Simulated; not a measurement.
# InBiS3: a closer look at a trial structure

Aim: for this structure of InBiS3, see whether it has a gap, which orbitals make up the states near it and how charge is shared.

Computed with an electronic-structure code (DFT PBE, scalar-relativistic, plane waves, PAW, unless a step's input says otherwise).

2 further runs of the same task are left out: 2 that didn't finish. Runs told in other sessions of the task aren't counted.

**1. The starting structure**

Symmetry: Pm-3m, No. 221, cubic system. The conventional cell has a = 4.985 Å, b = 4.985 Å, c = 4.985 Å, α = 90.00°, β = 90.00°, γ = 90.00°. Around In (site symmetry m-3m) lie 6 S at 2.49 Å. Around Bi (site symmetry m-3m) lie 12 S at 3.52 Å. Around S (site symmetry 4/mmm) lie 2 In at 2.49 Å and 4 Bi at 3.52 Å.

As a file:

```
CELL_PARAMETERS angstrom
4.98465 0.00000 0.00000
0.00000 4.98465 0.00000
0.00000 0.00000 4.98465
ATOMIC_POSITIONS crystal
In 0.00000 0.00000 0.00000
Bi 0.50000 0.50000 0.50000
S 0.50000 0.00000 0.00000
S 0.00000 0.50000 0.00000
S 0.00000 0.00000 0.50000
```

The cell was relaxed beforehand at this level, from a generated guess; it needn't be the stable form of this composition. At a tolerance of 0.05 Å it has space group Pm-3m (No. 221); it has 24.77 Å³/atom, an uncorrected energy of +0.19 eV/atom over the elements.

**2. Electronic structure at the relaxed geometry**

Contents of input.yaml:

```yaml
crystal:
  lattice:
    - [4.9846463324, 0.0, 0.0]
    - [0.0, 4.9846463324, 0.0]
    - [0.0, 0.0, 4.9846463324]
  atoms:
    - { symbol: In, position: [0.0, 0.0, 0.0] }
    - { symbol: Bi, position: [0.5, 0.5, 0.5] }
    - { symbol: S, position: [0.5, 0.0, 0.0] }
    - { symbol: S, position: [0.0, 0.5, 0.0] }
    - { symbol: S, position: [0.0, 0.0, 0.5] }
basis:
  ecutwfc: 420
kpoints:
  mp_grid: { grid: [8, 8, 8] }
  band_path:
    path:
      - [[0.0, 0.0, 0.0], [0.0, 0.5, 0.0], [0.5, 0.5, 0.0], [0.0, 0.0, 0.0], [0.5, 0.5, 0.5], [0.0, 0.5, 0.0]]
      - [[0.5, 0.5, 0.5], [0.5, 0.5, 0.0]]
    npoints: 14
hamiltonian:
  xc: pbe
scf:
  occupations: { method: gaussian, width: 0.1 }
  n_extra_bands: 12
output:
  forces: true
  stress: true
  eigenvalues: true
  populations: true
  dos: { projected: true, de: 0.02, nscf_kmesh: { grid: [10, 10, 10] } }
  bader: true
  write_density: true
  write_potential: true
  elf: true
  volumetric_format: npy
```

Started as:

```
> dft run input.yaml --threads 1 --pin off --max-ram 2560MiB --backend cpu --events-out ev --progress --plain --runs-dir out
```

Standard output:

```text
Warning: RAYON_NUM_THREADS=1 ignored (pool sized by the plan → 1); use --threads N
scf.n_extra_bands = 12 over 23 filled bands (N_el = 46.0): the run solves 35 bands
Engine: dft, aarch64-unknown-linux-gnu
Pseudopotentials: kind: paw
Pseudopotential: In, paw, valence charge 13, recommended cutoff 420 eV (normal), In.paw
Pseudopotential: Bi, paw, valence charge 15, recommended cutoff 420 eV (normal), Bi.paw
Pseudopotential: S, paw, valence charge 6, recommended cutoff 420 eV (normal), S.paw
Functional definition: PBE
  parameter kappa = 0.804
  parameter beta = 0.06672455060314922
  exchange = pbe_x(kappa = kappa, mu = beta*pi^2/3)
  correlation = pbe_c(beta = beta)
Crystal: 5 atoms, lattice volume = 123.852 Å³
Basis set: ecut = 420 eV, 2469 PW (Γ), exchange–correlation on 72×72×72 points (8 copies of the dense FFT grid, shifted against one another)
Bands: 35, of which v1, the nominal top of the filled ones, is band 23 counted from 1 (22 counted from 0)
Symmetry: 48 space group operations
Space group: Pm-3m (ITA 221), of the structure as read, at distance tolerance 5.0e-5 Å
k-points: 35 of 512
Non-local potential: In, projectors of the file, l = 0: 2, l = 1: 2, l = 2: 2, l = 3: 2
Non-local potential: Bi, projectors of the file, l = 0: 2, l = 1: 2, l = 2: 2, l = 3: 2
Non-local potential: S, projectors of the file, l = 0: 2, l = 1: 2, l = 2: 2
PAW form: soft (Blöchl's): semilocal exchange-correlation on the pseudo side does not see the compensation charge
PAW one-centre angular grid: In, 590 points (default); XC on 64 Gauss nodes
PAW one-centre angular grid: Bi, 590 points (default); XC on 64 Gauss nodes
PAW one-centre angular grid: S, 110 points (default); XC on 64 Gauss nodes
Initial density: superposition of atomic densities (neutral atoms: chi_scale 0, normalization atom), corrected by the library's trained network
Initial wavefunctions: pseudopotential atomic-orbital guess
Functional: x = pbe(κ = 0.804, μ = 0.2195149727645171), c = pbe(β = 0.06672455060314922)
SCF iter   1: F=—  HF=-20699.634093 eV  |F-HF|=—  |Δ(HF+E_count)|=         —  Δρ=2.08e-3  dr2=1.52e-2  ethr=1.77e-3  ⟨swp⟩=7.7  Hψ=6550  notcnv=0  defer=41
preconditioner: auto → Kerker (q_TF=auto, 2.313 Å⁻¹)  [metal: Δε(μ)=0.041 eV  Ē_g=13.465 eV  σ=0.100 eV  W_gap=0.22  n_scr=26 (ndim 8)  ℏωp=20.0 eV  f_vac=0.000  D(μ)=2.79/eV (n_scr^D=18)]
SCF iter   2: F=—  HF=-20699.632102 eV  |F-HF|=—  |Δ(HF+E_count)|=   1.99e-3  Δρ=1.25e-3  dr2=5.73e-3  ethr=3.30e-5  ⟨swp⟩=1.1  Hψ=1512  notcnv=0  defer=54
SCF iter   3: F=—  HF=-20699.631311 eV  |F-HF|=—  |Δ(HF+E_count)|=   7.92e-4  Δρ=2.70e-4  dr2=1.05e-4  ethr=1.25e-5  ⟨swp⟩=1.9  Hψ=1334  notcnv=0  defer=54
SCF iter   4: F=—  HF=-20699.631301 eV  |F-HF|=—  |Δ(HF+E_count)|=   9.07e-6  Δρ=8.35e-5  dr2=1.17e-5  ethr=2.29e-7  ⟨swp⟩=2.0  Hψ=1818  notcnv=0  defer=54
SCF iter   5: F=—  HF=-20699.631642 eV  |F-HF|=—  |Δ(HF+E_count)|=   3.41e-4  Δρ=3.85e-5  dr2=2.25e-6  ethr=2.55e-8  ⟨swp⟩=2.6  Hψ=1743  notcnv=0  defer=54
SCF iter   6: F=-20699.631642 eV  HF=-20699.631642 eV  |F-HF|=8.07e-9  |Δ(HF+E_count)|=   4.46e-7  Δρ=4.78e-6  dr2=3.61e-8  ethr=2.17e-10  ⟨swp⟩=14.6  Hψ=10189  notcnv=0
SCF 1 converged in 6 iterations: F = -20699.631642 eV  dr2 = 3.61e-8
NSCF: frozen V_eff on 86 k-points
NSCF: frozen V_eff on 56 k-points
SCF converged after 6 iterations
Free energy (F): -20699.631642 eV
Harris-Foulkes:  -20699.631642 eV  (|F-HF|=8.07e-9)
Internal energy: -20699.615754 eV  (E = F + TS)
E sigma→0 (E₀):  -20699.623698 eV
Entropy (-TS):   -0.015887 eV (-3.177 meV/atom)
Fermi energy:    7.201015 eV
--- Per-component energies (eV) ---
  E_band       = -184.322873
  E_kinetic    = 860.319864
  E_local      = -3230.557317  (includes V_loc(G=0)·N_el)
  E_nonlocal   = 1017.424735
  E_hartree    = 1139.777458
  E_xc         = -654.266773
  E_vxc        = -501.019996  (∫ρ·V_xc dr)
  E_paw        = -16622.335336  (= ΣΔE_a)
  E_vpaw       = -610.037814  (= ΣTr[D̂ρ^β])
  E_aug_tail   = -0.000405  (compensation charges beyond the density's cutoff)
  E_ewald      = -3209.977981
  E_smearing   = -0.015887  (= −TS)
  E_closure    = 0.000000  (closes the sum)
  Σ components = -20699.631642   (vs F -20699.631642, Δ=0.00e0)
--- Forces (eV/Å), atoms counted from 1 ---
  atom   1  In    -0.00000000    -0.00000000     0.00000000
  atom   2  Bi     0.00000000    -0.00000000     0.00000000
  atom   3  S      0.00000000    -0.00000000    -0.00000000
  atom   4  S      0.00000000     0.00000000     0.00000000
  atom   5  S      0.00000000    -0.00000000    -0.00000000
  max |Σ_I F_I| component: 1.78e-28 eV/Å
--- Stress (GPa, compression-positive) ---
       -0.014494       0.000000      -0.000000
        0.000000      -0.014494       0.000000
        0.000000       0.000000      -0.014494
  P = ⅓ Tr σ = -0.0145 GPa (-0.145 kbar)
--- Band table (eV; the first three rows and the last of 35) ---
  k-point 0: bands = ["-16.7147", "-16.7147", "-16.7094", "-16.7094", "-16.7094", "-7.4463", "-7.4463", "-6.7921", "-6.7921", "-6.7921", "-6.3096", "-3.2193", "-3.2193", "-3.1842", "2.5413", "2.5413", "2.5413", "5.7444", "5.7444", "5.7444", "6.1614", "6.1614", "6.1614", "6.7083", "9.2525", "9.2525", "9.2525", "12.3986", "12.3986", "13.1713", "13.1713", "13.1713", "14.3062", "17.4629", "17.4629"]
  k-point 1: bands = ["-16.7146", "-16.7144", "-16.7095", "-16.7095", "-16.7094", "-7.4460", "-7.4194", "-6.7934", "-6.7934", "-6.7920", "-6.2443", "-3.4195", "-3.2165", "-3.1987", "2.6022", "2.6022", "2.7046", "5.3454", "5.6799", "5.6799", "6.0892", "6.1353", "6.1353", "7.3936", "8.8789", "9.1170", "9.1170", "12.6531", "12.6751", "13.2451", "13.4870", "13.4870", "14.7174", "16.9401", "17.5880"]
  k-point 2: bands = ["-16.7146", "-16.7136", "-16.7097", "-16.7097", "-16.7094", "-7.4452", "-7.3560", "-6.7967", "-6.7967", "-6.7919", "-6.0416", "-3.9278", "-3.2234", "-3.2098", "2.7680", "2.7680", "3.0154", "5.0530", "5.4187", "5.4187", "5.9266", "6.1786", "6.1786", "8.0708", "8.6052", "8.8177", "8.8177", "13.3369", "13.3648", "13.4627", "14.2906", "14.2906", "15.5600", "16.0732", "16.6351"]
  k-point 34: bands = ["-16.7115", "-16.7115", "-16.7108", "-16.7108", "-16.7108", "-7.0788", "-7.0788", "-6.8114", "-6.8114", "-6.8114", "-4.6230", "-4.6230", "-4.6230", "-3.5365", "-0.5172", "3.2009", "3.2009", "3.2009", "6.9957", "6.9957", "7.3276", "7.3276", "7.3276", "9.4405", "9.4405", "9.4405", "11.5947", "11.5947", "11.5947", "14.8917", "15.0616", "15.0616", "15.0616", "15.3095", "16.4320"]
--- Löwdin populations: 5 sites ---
  site symbol       q [e]
     0     In     12.6101
     1     Bi     14.1031
     2      S      6.3680
     3      S      6.3680
     4      S      6.3680
  spilling = 0.003973 (of n_electrons = 46.000000)
--- Bader charges: 5 sites ---
  site symbol  charge [e]  shift [e]
     0     In      1.3885     0.0034
     1     Bi      1.1601     0.0000
     2      S     -0.8495     0.0011
     3      S     -0.8495     0.0011
     4      S     -0.8495     0.0011
  estimated error of the sums over rays = 4.3e-4 e
```

It took 55 s on 1 thread of Arm Neoverse V2, shared host; peak memory 0.49 GiB.

Per atom:

| atom | Löwdin electrons | Bader charge (e) | Bader volume (Å³) |
| --- | --- | --- | --- |
| In1 | 12.61 | +1.39 | 13.5 |
| Bi2 | 14.10 | +1.16 | 30.7 |
| S3 | 6.37 | -0.85 | 26.5 |
| S4 | 6.37 | -0.85 | 26.5 |
| S5 | 6.37 | -0.85 | 26.5 |

The Löwdin counts miss 0.18 of the 46 electrons, which the atomic orbitals do not span, so they are no charges.

bands.tsv at the labelled points (eV, zero at the Fermi level; the bands nearest the Fermi level):

```
point  band 20  band 21  band 22  band 23  band 24  band 25  band 26  band 27
    Γ    -1.46    -1.04    -1.04    -1.04    -0.49     2.05     2.05     2.05
    X    -1.65    -1.48    -0.85    -0.85    -0.47     1.21     1.21     3.64
    M    -1.55    -1.55    -0.26    -0.24     0.11     1.49     1.49     5.37
    Γ    -1.46    -1.04    -1.04    -1.04    -0.49     2.05     2.05     2.05
    R    -0.20     0.13     0.13     0.13     2.24     2.24     2.24     4.39
    X    -1.65    -1.48    -0.85    -0.85    -0.47     1.21     1.21     3.64
    R    -0.20     0.13     0.13     0.13     2.24     2.24     2.24     4.39
    M    -1.55    -1.55    -0.26    -0.24     0.11     1.49     1.49     5.37
```

Counts of states by energy window (eV from the Fermi level), total and by projection:

```
from  to  total  In 5s  In 5p  Bi 6p  S 3p
  -7  -6   0.53   0.15   0.03   0.00  0.30
  -6  -5   0.98   0.23   0.09   0.00  0.55
  -5  -4   0.99   0.05   0.20   0.04  0.66
  -4  -3   3.25   0.03   0.31   0.58  2.15
  -3  -2   3.32   0.04   0.13   0.58  2.39
  -2  -1   4.72   0.04   0.12   0.55  3.83
  -1   0   4.06   0.01   0.03   0.25  3.68
   0   1   2.22   0.06   0.01   1.36  0.72
   1   2   3.92   0.09   0.02   2.34  1.34
   2   3   0.57   0.14   0.04   0.11  0.17
   3   4   0.84   0.26   0.13   0.01  0.24
   4   5   0.56   0.09   0.22   0.00  0.10
   5   6   1.02   0.02   0.39   0.00  0.09
```

A further 28 or so states lie below the table's range.

Density in a lattice plane of the grid's cell (edges 4.98 and 4.98 Å, at 0.000 of the third edge), which holds In and S.

Ten even steps from '0' (0.02 e/Å³) to '9' (13.17 e/Å³):
```
763100000000000000000136
332000000000000000000023
110000000000000000000001
000000000000000000000000
000000000000000000000000
000000000000000000000000
000000000000000000000000
000000000000000000000000
000000000000000000000000
000000000000000000000000
000000000000000000000000
000000000000000000000000
000000000000000000000000
000000000000000000000000
000000000000000000000000
000000000000000000000000
110000000000000000000001
332000000000000000000023
763100000000000000000136
985200000000000000000258
```
Columns run along the first of these edges and rows up along the second, over one cell in 24 and 20 even steps from the bottom left corner. Atoms in the plane (fractional): In at (0.00, 0.00), S at (0.50, 0.00), S at (0.00, 0.50).

ELF in the same plane.

Values, 12 rows by 12 columns:
```
0.03 0.12 0.22 0.37 0.82 0.74 0.48 0.74 0.82 0.37 0.22 0.12
0.22 0.22 0.16 0.25 0.65 0.84 0.86 0.84 0.65 0.25 0.16 0.22
0.39 0.37 0.25 0.10 0.24 0.59 0.70 0.59 0.24 0.10 0.25 0.37
0.85 0.82 0.65 0.24 0.07 0.14 0.23 0.14 0.07 0.24 0.65 0.82
0.44 0.74 0.84 0.59 0.14 0.04 0.04 0.04 0.14 0.59 0.84 0.74
0.01 0.48 0.86 0.70 0.23 0.04 0.03 0.04 0.23 0.70 0.86 0.48
0.44 0.74 0.84 0.59 0.14 0.04 0.04 0.04 0.14 0.59 0.84 0.74
0.85 0.82 0.65 0.24 0.07 0.14 0.23 0.14 0.07 0.24 0.65 0.82
0.39 0.37 0.25 0.10 0.24 0.59 0.70 0.59 0.24 0.10 0.25 0.37
0.22 0.22 0.16 0.25 0.65 0.84 0.86 0.84 0.65 0.25 0.16 0.22
0.03 0.12 0.22 0.37 0.82 0.74 0.48 0.74 0.82 0.37 0.22 0.12
0.00 0.03 0.22 0.39 0.85 0.44 0.01 0.44 0.85 0.39 0.22 0.03
```
Columns run along the first of these edges and rows up along the second, over one cell in 12 and 12 even steps from the bottom left corner. Atoms in the plane (fractional): In at (0.00, 0.00), S at (0.50, 0.00), S at (0.00, 0.50).

Both are smooth fields of the valence electrons: close to the nuclei they are not physical.

Outside the cores ELF peaks at 0.87 in the shell around S, 0.9 Å from S.

**3. Results**

```
                 quantity                          value
                      gap                   none (metal)
states at the Fermi level           3.31 per eV per cell
            Bader charges  In +1.39, Bi +1.16, S -0.85 e
```

**Reading.** Bands cross the Fermi level: a metal at this level of theory. Of the projected weight within 0.25 eV of the Fermi level, the largest part is S 3p (62 %) and Bi 6p (36 %). Bader charges reach 1.4 e, so charge transfer in this metal is strong. These runs have no spin-orbit coupling; with Bi it would split and shift bands.
